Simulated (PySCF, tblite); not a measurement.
# C₂₂H₂₇I: electronic excitations, NMR shifts

Aim: compute the electronic excitations, NMR shifts of C₂₂H₂₇I (`Ic1cc2ccc1CCCCCCc1ccc(cc1)CCCC2`).

Computed with tblite 0.8.0 and PySCF 2.14.0 and routines of our own; the level stands in each step. Atoms count from 0.

## 1. The starting structure

50 atoms, charge 0, multiplicity 1; geometry from: force field, distance geometry or constructed start.

## 2. Geometry optimisation with GFN2-xTB

Job settings and geometry (Å):

```
{"job": {"kind": "relax", "xc": "GFN2-xTB", "basis": "xTB"}, "charge": 0, "multiplicity": 1}
I      3.373400     0.839200     2.947500
C      2.600200     1.020200     0.991800
C      1.829400     2.157100     0.744400
C      1.280400     2.395400    -0.531600
C      1.511200     1.448600    -1.528900
C      2.284700     0.314700    -1.284600
C      2.858800     0.082700    -0.021100
C      3.739100    -1.137900     0.143200
C      3.084300    -2.371800     0.786900
C      1.999400    -3.045000    -0.068200
C      0.585200    -2.674100     0.377400
C     -0.480600    -3.326800    -0.510900
C     -1.908800    -3.156500     0.034100
C     -2.329800    -1.716100     0.135300
C     -2.277100    -1.050700     1.371400
C     -2.557900     0.307500     1.463300
C     -2.905600     1.036200     0.313400
C     -3.014700     0.360300    -0.912200
C     -2.723700    -0.997400    -0.996500
C     -3.073400     2.533300     0.398800
C     -1.722300     3.252900     0.457100
C     -1.039000     3.345900    -0.917000
C      0.466900     3.634200    -0.805600
H      1.637000     2.878300     1.533800
H      1.095400     1.599100    -2.525400
H      2.447700    -0.389300    -2.093400
H      4.134700    -1.427700    -0.841400
H      4.629000    -0.865000     0.715800
H      3.883200    -3.104300     0.940600
H      2.691400    -2.133600     1.785800
H      2.147800    -2.815500    -1.133200
H      2.111500    -4.130200     0.031900
H      0.470000    -1.584700     0.358300
H      0.445700    -2.997900     1.421400
H     -0.270400    -4.397000    -0.600200
H     -0.406600    -2.905000    -1.525900
H     -2.607000    -3.684400    -0.634700
H     -1.990200    -3.645100     1.004500
H     -1.968400    -1.594300     2.267600
H     -2.468700     0.810300     2.419600
H     -3.284900     0.904200    -1.809500
H     -2.768400    -1.498000    -1.962900
H     -3.644600     2.765700     1.299000
H     -3.671500     2.901900    -0.447300
H     -1.070400     2.755700     1.185100
H     -1.880100     4.271000     0.823900
H     -1.199900     2.438800    -1.509100
H     -1.513600     4.166600    -1.468500
H      0.657900     4.402600    -0.057400
H      0.816700     4.049600    -1.762100
```

Command:

```sh
$ OMP_NUM_THREADS=2 python large_run.py task.json out
```

One launch serves the whole session: the jobs run in the order shown.

What it wrote:

```text
step      E/eV     max force
  0   -1760.98055    0.938
  1   -1761.04167    0.457
  2   -1761.07578    0.320
  3   -1761.10122    0.314
  4   -1761.11089    0.237
  5   -1761.11909    0.128
  6   -1761.12410    0.135
  7   -1761.12890    0.170
  8   -1761.13366    0.149
  9   -1761.13814    0.110
 10   -1761.14160    0.092
 11   -1761.14302    0.082
 12   -1761.14540    0.083
 13   -1761.14625    0.065
 14   -1761.14772    0.070
 15   -1761.14916    0.072
 16   -1761.15087    0.073
 17   -1761.15223    0.067
 18   -1761.15353    0.071
 19   -1761.15508    0.070
 20   -1761.15704    0.095
 21   -1761.15883    0.079
 22   -1761.15996    0.055
 23   -1761.16062    0.041
 24   -1761.16118    0.054
 25   -1761.16172    0.053
 26   -1761.16208    0.028
 27   -1761.16229    0.022
 28   -1761.16245    0.022
 29   -1761.16263    0.026
 30   -1761.16281    0.022
 31   -1761.16299    0.023
 32   -1761.16316    0.027
 33   -1761.16334    0.026
 34   -1761.16352    0.022
 35   -1761.16367    0.019
```

Step by step:

```
step  energy from step 0 (eV)  largest force (eV/Å)
   0                   0.0000                0.9378
   1                  -0.0611                0.4575
   2                  -0.0952                0.3194
   3                  -0.1207                0.3139
   4                  -0.1303                0.2373
   5                  -0.1385                0.1285
   6                  -0.1436                0.1353
   7                  -0.1483                0.1698
   8                  -0.1531                0.1495
  10                  -0.1610                0.0919
  12                  -0.1649                0.0830
  14                  -0.1672                0.0702
  16                  -0.1703                0.0730
  18                  -0.1730                0.0711
  20                  -0.1765                0.0954
  22                  -0.1794                0.0546
  24                  -0.1806                0.0547
  26                  -0.1815                0.0274
  28                  -0.1819                0.0224
  31                  -0.1824                0.0226
  32                  -0.1826                0.0267
  33                  -0.1828                0.0260
  34                  -0.1830                0.0221
  35                  -0.1831                0.0191
```

Close pairs (by a distance rule), those that changed most:

| bond | before (Å) | after (Å) | change (Å) |
| --- | --- | --- | --- |
| C2–C3 | 1.409 | 1.386 | -0.023 |
| C16–C17 | 1.404 | 1.388 | -0.016 |
| C13–C14 | 1.405 | 1.389 | -0.016 |
| C1–C6 | 1.404 | 1.388 | -0.016 |
| C15–C16 | 1.405 | 1.389 | -0.016 |
| I0–C1 | 2.111 | 2.126 | +0.016 |
| C4–C5 | 1.394 | 1.379 | -0.015 |
| C5–C6 | 1.407 | 1.393 | -0.014 |

The end geometry stands in the next job.

## 3. Electronic excitations: TDDFT B3LYP/def2-SVP

Job settings and geometry (Å):

```
{"job": {"kind": "uv", "basis": "def2-SVP", "grid": 1, "kgrid": 0, "vcut": 1.5, "nstates": 8, "ntriplets": 3, "tda": false, "delta": ["ip_vertical", "ea_vertical"], "pop": true, "xc": "B3LYP"}, "charge": 0, "multiplicity": 1}
I      3.328163     0.732451     2.920356
C      2.536886     0.978168     0.961934
C      1.775976     2.111356     0.733006
C      1.245219     2.360281    -0.523229
C      1.459634     1.418363    -1.522632
C      2.224493     0.296391    -1.280648
C      2.805297     0.053697    -0.038380
C      3.721231    -1.120026     0.141894
C      3.075716    -2.347829     0.798014
C      1.989646    -3.011933    -0.056112
C      0.574029    -2.628765     0.369101
C     -0.472453    -3.301044    -0.517518
C     -1.898310    -3.139167     0.025777
C     -2.274359    -1.690203     0.130588
C     -2.206326    -1.023918     1.347329
C     -2.489944     0.324576     1.429657
C     -2.854415     1.046980     0.300305
C     -2.942603     0.377753    -0.912220
C     -2.654177    -0.972825    -0.995438
C     -3.063112     2.529506     0.409780
C     -1.700607     3.236198     0.467438
C     -1.043429     3.307075    -0.908855
C      0.459865     3.605965    -0.816784
H      1.615384     2.820728     1.531921
H      1.043428     1.581013    -2.506295
H      2.401497    -0.406176    -2.081647
H      4.109510    -1.413985    -0.835904
H      4.573003    -0.813856     0.755610
H      3.875436    -3.066075     0.989240
H      2.654507    -2.068567     1.764464
H      2.132928    -2.750644    -1.106504
H      2.086191    -4.097703     0.021373
H      0.451229    -1.544183     0.324722
H      0.418790    -2.939801     1.405395
H     -0.246352    -4.367849    -0.595773
H     -0.421626    -2.874938    -1.521970
H     -2.591556    -3.655912    -0.642571
H     -1.963044    -3.608873     1.009404
H     -1.926858    -1.566415     2.239261
H     -2.428788     0.828400     2.384323
H     -3.245028     0.914626    -1.801037
H     -2.725815    -1.478311    -1.948759
H     -3.623406     2.753094     1.320003
H     -3.634267     2.903361    -0.441779
H     -1.052386     2.680991     1.148759
H     -1.820725     4.245938     0.866699
H     -1.178281     2.352029    -1.420624
H     -1.535108     4.079773    -1.504331
H      0.636265     4.356149    -0.043554
H      0.801935     4.017594    -1.769661
```

With the program's defaults for keys left out, this is: TDDFT B3LYP/def2-SVP, vertical, gas phase, core orbitals frozen in the response, virtual orbitals cut by energy.

What it wrote:

```text
start: PBE on a coarse grid of 168310 points
cycle   1  E = -1141.1575222824  dE = -1.927e+01  |g| = 4.655e+00  |ddm| = 1.521e+01
cycle   2  E = -816.7813059503  dE =  3.244e+02  |g| = 2.247e+01  |ddm| = 1.921e+02
cycle   3  E = -1120.9468760308  dE = -3.042e+02  |g| = 6.429e+00  |ddm| = 1.906e+02
cycle   4  E = -1142.2581036240  dE = -2.131e+01  |g| = 4.380e+00  |ddm| = 2.194e+01
cycle   5  E = -1149.9319829656  dE = -7.674e+00  |g| = 1.322e+00  |ddm| = 8.272e+00
cycle   6  E = -1149.8700440652  dE =  6.194e-02  |g| = 1.417e+00  |ddm| = 4.507e+00
cycle   7  E = -1150.5132381006  dE = -6.432e-01  |g| = 3.358e-01  |ddm| = 2.520e+00
cycle   8  E = -1150.5309898252  dE = -1.775e-02  |g| = 2.306e-01  |ddm| = 8.491e-01
cycle   9  E = -1150.5423228119  dE = -1.133e-02  |g| = 1.031e-01  |ddm| = 3.789e-01
cycle  10  E = -1150.5450471789  dE = -2.724e-03  |g| = 3.383e-02  |ddm| = 1.481e-01
cycle  11  E = -1150.5452895074  dE = -2.423e-04  |g| = 1.670e-02  |ddm| = 5.774e-02
cycle  12  E = -1150.5453598974  dE = -7.039e-05  |g| = 8.045e-03  |ddm| = 3.750e-02
final grid: 168310 points
cycle  13  E = -1151.7979416937  dE = -8.208e-03  |g| = 2.187e-02  |ddm| = 4.789e-01
cycle  14  E = -1151.7979244695  dE =  1.722e-05  |g| = 2.324e-02  |ddm| = 8.958e-02
cycle  15  E = -1151.7980522723  dE = -1.278e-04  |g| = 8.643e-03  |ddm| = 4.482e-02
cycle  16  E = -1151.7980706093  dE = -1.834e-05  |g| = 3.631e-03  |ddm| = 1.527e-02
cycle  17  E = -1151.7980723783  dE = -1.769e-06  |g| = 7.703e-04  |ddm| = 6.146e-03
cycle  18  E = -1151.7980734373  dE = -1.059e-06  |g| = 3.510e-04  |ddm| = 1.333e-03
cycle  19  E = -1151.7980739878  dE = -5.504e-07  |g| = 1.002e-04  |ddm| = 5.823e-04
cycle  20  E = -1151.7980738709  dE =  1.168e-07  |g| = 2.321e-05  |ddm| = 2.260e-04
converged SCF energy = -1151.7980738709
Vertical ionisation energy (delta-SCF) = 7.6650 eV   <S^2> = 0.754

Static polarisability (au): isotropic 246.942, principal 188.812 255.267 296.748

Singlet excitations
state   eV       nm        f      main configurations
  1   4.5575    272.0   0.00017   H->L 0.66, H-1->L 0.33
  2   5.0792    244.1   0.00522   H->L+2 0.26, H-2->L 0.20, H-2->L+1 0.18
  3   5.0821    244.0   0.00154   H-2->L 0.63
  4   5.1885    239.0   0.00036   H-1->L 0.52, H->L 0.23, H-4->L 0.16
  5   5.2092    238.0   0.00036   H-4->L 0.81, H-1->L 0.08
  6   5.2810    234.8   0.00511   H-1->L+1 0.32, H->L+1 0.24, H-1->L+3 0.09
  7   5.3326    232.5   0.00486   H->L+1 0.25, H-1->L+3 0.16, H-1->L+1 0.13
  8   5.3981    229.7   0.06963   H-1->L+1 0.48, H->L+1 0.27, H->L+2 0.08

Triplet excitations (Tamm-Dancoff, eV): 3.9941 4.0742 4.1234
```

It took 2 min on 2 threads of Arm Neoverse V2, shared host; peak memory 1.7 GiB.

The orbitals next to the gap, with their largest atomic shares:

| orbital | eV | atoms |
| --- | --- | --- |
| HOMO−4 | -6.99 | I0 90 % |
| HOMO−3 | -6.85 | C14 25 %, C17 24 %, C15 21 % |
| HOMO−2 | -6.78 | C2 24 %, C5 19 %, C3 16 % |
| HOMO−1 | -6.37 | I0 18 %, C16 17 %, C13 16 % |
| HOMO | -6.31 | I0 26 %, C4 10 %, C13 9 % |
| LUMO | -0.70 | I0 53 %, C1 33 % |
| LUMO+1 | -0.49 | C4 27 %, C1 27 %, C2 11 % |
| LUMO+2 | -0.30 | C3 22 %, C6 21 %, C5 17 % |
| LUMO+3 | -0.13 | C15 26 %, C18 26 %, C14 9 % |

With each of the 8 states as a Gaussian band of 0.4 eV half-width at 1/e, the curve within the window shown has maxima at 231 nm (ε 3,400) L/(mol cm). Beyond the last state computed it falls off for lack of states. The curve at chosen wavelengths:

| nm | ε (L/mol/cm) |
| --- | --- |
| 218 | 1793 |
| 222 | 2514 |
| 226 | 3086 |
| 229 | 3328 |
| 233 | 3352 |
| 237 | 3067 |
| 241 | 2581 |
| 245 | 2018 |
| 248 | 1609 |
| 252 | 1133 |
| 256 | 760 |
| 260 | 490 |
| 264 | 306 |
| 267 | 212 |
| 271 | 127 |
| 275 | 76 |
| 279 | 45 |
| 283 | 27 |
| 286 | 18 |
| 290 | 11 |
| 294 | 7 |
| 298 | 5 |
| 302 | 3 |
| 305 | 2 |
| 309 | 1 |
| 313 | 1 |

Ground-state properties from the same run:

| property | computed |
| --- | --- |
| dipole moment (D) | 1.44 |
| polarisability (Å³) | 36.59 |
| HOMO–LUMO gap (eV) | 5.61 |
| −ε(HOMO) (eV) | 6.31 |

[end of part 1 of 2]
